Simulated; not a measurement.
Working through a geometry optimisation of F2HOSn, SMILES [OH][Sn]([F])[F]

Program: the Python package of the program (0.2.0).

Interactive session:
```pycon
>>> import dft as az
>>> import numpy as np
>>> geometry = (
...     az.Crystal.molecule()
...     .atom('O', (-0.3641, 1.2529, -0.436))
...     .atom('Sn', (-0.1931, -0.4475, 0.4673))
...     .atom('F', (1.631, -1.0113, 0.321))
...     .atom('F', (-1.2611, -1.7586, -0.3762))
...     .atom('H', (0.2372, 1.8908, -0.0175))
... )
>>> calculation = geometry.calculation()
>>> calculation = calculation.basis(gaussian='def2-SVP').functional('PBE')
>>> calculation = calculation.spin('collinear', total=1)
>>> symbols = [site.symbol for site in geometry.cartesian_sites]
>>> start = np.array([site.position_ang for site in geometry.cartesian_sites], dtype=float)
>>> def progress(event):
...     if event['event'] == 'relax_step':
...         row = event['data']
...         print(f'step {row["step"]:3d}  E = {row["lagrangian_ev"]:.6f} eV  max force {row["allowed_force_max_ev_ang"]:.4f} eV/A')
...
>>> summary = calculation.relax(force_tolerance=0.01).session().plan().execute(on_event=progress).report
step   1  E = -13316.068723 eV  max force 2.3540 eV/A
step   2  E = -13316.295683 eV  max force 0.3151 eV/A
step   3  E = -13316.302309 eV  max force 0.0955 eV/A
step   4  E = -13316.302778 eV  max force 0.0358 eV/A
step   5  E = -13316.303048 eV  max force 0.0255 eV/A
step   6  E = -13316.303194 eV  max force 0.0274 eV/A
step   7  E = -13316.303221 eV  max force 0.0031 eV/A
>>> end = np.array(summary['positions_ang'])
>>> print('reference energy %16.6f eV' % summary['reference_energy_ev'])
reference energy    -13316.303256 eV
>>> print('total energy     %16.6f eV' % summary['free_energy_ev'])
total energy        -13316.303256 eV
>>> print('occupied (up, down):', summary['n_occupied'], ' virtual:', summary['n_virtual'], ' frozen:', summary['n_frozen'])
occupied (up, down): [25, 24]  virtual: [48, 49]  frozen: 0
>>> print('bond        before    after (A)')
bond        before    after (A)
>>> for i, j in [(0, 1), (0, 4), (1, 2), (1, 3)]:
...     d0, d1 = (np.linalg.norm(xyz[i] - xyz[j]) for xyz in (start, end))
...     print(f'{symbols[i]}{i}-{symbols[j]}{j}'.ljust(10), f'{d0:8.4f} {d1:8.4f}')
...
O0-Sn1       1.9330   2.0307
O0-H4        0.9714   0.9810
Sn1-F2       1.9148   1.9737
Sn1-F3       1.8897   1.9648
>>> charges = summary['charge_distribution']
>>> dipole = np.array(charges['dipole_moment_e_ang']) * 4.803205
>>> print('dipole (D): {:.3f} {:.3f} {:.3f}, length {:.3f}'.format(*dipole, np.linalg.norm(dipole)))
dipole (D): 0.178 2.103 2.487, length 3.262
>>> print('atom  Mulliken   Lowdin')
atom  Mulliken   Lowdin
>>> for symbol, m, l in zip(symbols, charges['mulliken_charges_e'], charges['lowdin_charges_e']):
...     print(f'{symbol:4s} {m:9.3f} {l:8.3f}')
...
O       -0.377   -0.006
Sn       0.899    0.282
F       -0.362   -0.138
F       -0.355   -0.126
H        0.195   -0.012
>>> with open('f2hosn_opt.xyz', 'w') as handle:
...     handle.write(f'{len(symbols)}\nrelaxed F2HOSn\n')
...     handle.writelines(f'{s:2s} {x:11.6f} {y:11.6f} {z:11.6f}\n' for s, (x, y, z) in zip(symbols, end))
...
17
```

`f2hosn_opt.xyz`, as written:
```text
5
relaxed F2HOSn
O    -0.447845    1.290016   -0.367057
Sn   -0.205341   -0.481325    0.595842
F     1.674539   -1.018788    0.326378
F    -1.265437   -1.750847   -0.464760
H     0.293985    1.887245   -0.131803
```

Reading the output:
- Total energies depend on the basis set; only differences at equal settings carry meaning.
- The end point is the stationary point reached from this start; no frequency run checks that it is a minimum, and the basis set is modest.
- def2 sets replace the cores of elements past krypton by effective core potentials.
- The species is open-shell (spin multiplicity 2).
- The Löwdin charges here are taken after orthogonalising the functions within each atom; they differ from plain Löwdin charges, and their signs can be unphysical.
- Run time: 24 s on 1 thread of Intel(R) Xeon(R) Platinum 8259CL CPU @ 2.50GHz (Skylake/Cascade Lake), on a shared host, peak memory 0.23 GiB.

(Lines on the test bed's own set-up are left out of the output.)
